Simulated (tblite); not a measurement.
# IPEA1-xTB run of SnNH2Br (SMILES [NH2][Sn][Br])

What is the solvation energy at fixed shape (ALPB, toluene) of SnNH2Br at IPEA1-xTB? The job is set up through a Python script.

The results are computed with tblite 0.8.0.

3 further runs of the same task are left out: 1 that didn't finish, 2 set aside as unsound or not needed.

### Step 1. The structure to begin with

SnNH2Br: 5 atoms, total charge 0, spin state singlet. SMILES: `[NH2][Sn][Br]`. The shape comes from GFN2-xTB, which is rough for such elements, and wasn't checked as a minimum. This is one conformer, not always the lowest.

Bond lengths: N1–Sn2 2.044 Å, Sn2–Br3 2.520 Å, N1–H4 1.012 Å, N1–H5 1.010 Å. Angles: N1–Sn2–Br3 95.1°, Sn2–N1–H4 127.2°, Sn2–N1–H5 125.9°, H4–N1–H5 106.9°.

### Step 2. A calculation of the kind “dissociation” at IPEA1-xTB

Input file input.xyz:

```xyz
5
start geometry
N     -0.595620     0.369600    -0.379380
Sn    -0.245970    -0.879820     1.199490
Br     2.249940    -0.966560     0.865920
H      0.090180     0.763090    -1.011250
H     -1.498530     0.713700    -0.674780
```

Input file calc.py:

```python
"""IPEA1-xTB bond snapping energies"""
import json
import numpy as np
from tblite.interface import Calculator
from tblite.interface import symbols_to_numbers

symbols = list(map(str, np.loadtxt("input.xyz", skiprows=2, usecols=0, dtype=str, ndmin=1)))
numbers = np.array(symbols_to_numbers(symbols))
positions = np.loadtxt("input.xyz", skiprows=2, usecols=(1, 2, 3), ndmin=2) / 0.529177210903

def run(atoms, charge, uhf):
    tb = Calculator("IPEA1-xTB", numbers[atoms], positions[atoms], charge=charge, uhf=uhf)
    tb.set("verbosity", 0)
    return tb.singlepoint()

sp = run(list(range(len(numbers))), 0, 0)
a, b = [0, 1, 2, 4], [3]  # atoms on either side of the bond
channels = [[0, 1, 0, 1], [1, 0, -1, 0]]  # charge and unpaired electrons of a, then of b
print(f"whole molecule: E = {sp.get('energy'):.8f} Eh")
print("fragment a:", " ".join(symbols[i] for i in a), "  fragment b:", " ".join(symbols[i] for i in b))
de = []
for qa, na, qb, nb in channels:
    ea, eb = run(a, qa, na).get("energy"), run(b, qb, nb).get("energy")
    de.append(float(ea + eb - sp.get("energy")))
    print(f"a({qa:+d}, {na}) + b({qb:+d}, {nb}): E(a) = {ea:.6f}, E(b) = {eb:.6f} Eh, snapping energy {de[-1] * 627.5095:.3f} kcal/mol")
out = {k: np.asarray(sp.get(k)).tolist() for k in ("energy", "gradient", "charges", "dipole", "orbital-energies", "orbital-occupations")}
out.update(symbols=symbols, positions=(positions * 0.529177210903).tolist(), snap=de)
json.dump(out, open("results.json", "w"))
```

On the command line:

```
$ python calc.py
```

What it wrote:

```text
whole molecule: E = -11.29916396 Eh
fragment a: N Sn Br H   fragment b: H
a(+0, 1) + b(+0, 1): E(a) = -10.624145, E(b) = -0.386674 Eh, snapping energy 180.939 kcal/mol
a(+1, 0) + b(-1, 0): E(a) = -10.099141, E(b) = -0.620929 Eh, snapping energy 363.387 kcal/mol
```

Wall time 0.24 s (1 thread of Intel Xeon at 2.50GHz (Skylake/Cascade Lake), shared host).

### Step 3. A calculation of the kind “dissociation” at IPEA1-xTB (ALPB toluene)

Input file start.xyz:

```xyz
5
start geometry
N     -0.595620     0.369600    -0.379380
Sn    -0.245970    -0.879820     1.199490
Br     2.249940    -0.966560     0.865920
H      0.090180     0.763090    -1.011250
H     -1.498530     0.713700    -0.674780
```

Input file xtb_job.py:

```python
# IPEA1-xTB bond snapping energies
import json
import numpy as np
from tblite.interface import Calculator
from tblite.interface import symbols_to_numbers

symbols = list(map(str, np.loadtxt("start.xyz", skiprows=2, usecols=0, dtype=str, ndmin=1)))
numbers = np.array(symbols_to_numbers(symbols))
positions = np.loadtxt("start.xyz", skiprows=2, usecols=(1, 2, 3), ndmin=2) / 0.529177210903

def run(atoms, charge, uhf):
    xtb = Calculator("IPEA1-xTB", numbers[atoms], positions[atoms], charge=charge, uhf=uhf)
    xtb.set("verbosity", 0)
    xtb.add("alpb-solvation", "toluene")
    return xtb.singlepoint()

res = run(list(range(len(numbers))), 0, 0)
a, b = [0, 1, 3, 4], [2]  # atoms on either side of the bond
channels = [[0, 1, 0, 1], [1, 0, -1, 0], [-1, 0, 1, 0]]  # charge and unpaired electrons of a, then of b
print(f"whole molecule: E = {res.get('energy'):.8f} Eh")
print("fragment a:", " ".join(symbols[i] for i in a), "  fragment b:", " ".join(symbols[i] for i in b))
de = []
for qa, na, qb, nb in channels:
    ea, eb = run(a, qa, na).get("energy"), run(b, qb, nb).get("energy")
    de.append(float(ea + eb - res.get("energy")))
    print(f"a({qa:+d}, {na}) + b({qb:+d}, {nb}): E(a) = {ea:.6f}, E(b) = {eb:.6f} Eh, snapping energy {de[-1] * 27.211386:.3f} eV")
out = {k: np.asarray(res.get(k)).tolist() for k in ("energy", "gradient", "charges", "dipole", "orbital-energies", "orbital-occupations")}
out.update(symbols=symbols, positions=(positions * 0.529177210903).tolist(), snap=de)
json.dump(out, open("results.json", "w"))
```

On the command line:

```
$ python xtb_job.py
```

What it wrote:

```text
whole molecule: E = -11.30746970 Eh
fragment a: N Sn H H   fragment b: Br
a(+0, 1) + b(+0, 1): E(a) = -7.236404, E(b) = -3.820650 Eh, snapping energy 6.814 eV
a(+1, 0) + b(-1, 0): E(a) = -6.878646, E(b) = -4.026278 Eh, snapping energy 10.954 eV
a(-1, 0) + b(+1, 0): E(a) = -7.491633, E(b) = -3.121086 Eh, snapping energy 18.905 eV
```

It took 0.31 s on 1 thread of Intel Xeon at 2.50GHz (Skylake/Cascade Lake), shared host.

### Step 4. Summary of results

At IPEA1-xTB:

| quantity | value |
| --- | --- |
| gas phase: total energy | -11.29916 Eh |
| gas phase: dipole moment | 4.05 D |
| gas phase: HOMO energy | -11.13 eV |
| gas phase: LUMO energy | -7.00 eV |
| gas phase: HOMO–LUMO gap | 4.13 eV |
| gas phase: largest force on an atom | 0.664 eV/Å |
| ALPB, toluene: total energy | -11.30747 Eh |
| ALPB, toluene: dipole moment | 4.07 D |
| ALPB, toluene: HOMO energy | -11.18 eV |
| ALPB, toluene: LUMO energy | -7.05 eV |
| ALPB, toluene: HOMO–LUMO gap | 4.13 eV |
| ALPB, toluene: largest force on an atom | 0.710 eV/Å |
| energy change from gas to solvent at fixed shape | -0.226 eV |

The solvent model (ALPB, toluene) lowers the energy by 0.23 eV (−21.8 kJ/mol) at the same shape. The largest force (ALPB, toluene) is 0.71 eV/Å: the shape isn't a stationary point for this species at this level. The largest force (gas phase) is 0.66 eV/Å: the shape isn't a stationary point for this species at this level. Mulliken charges (gas phase) run from -0.38 on N1 to +0.16 on Sn2. Mulliken charges (ALPB, toluene) run from -0.39 on N1 to +0.16 on H4.
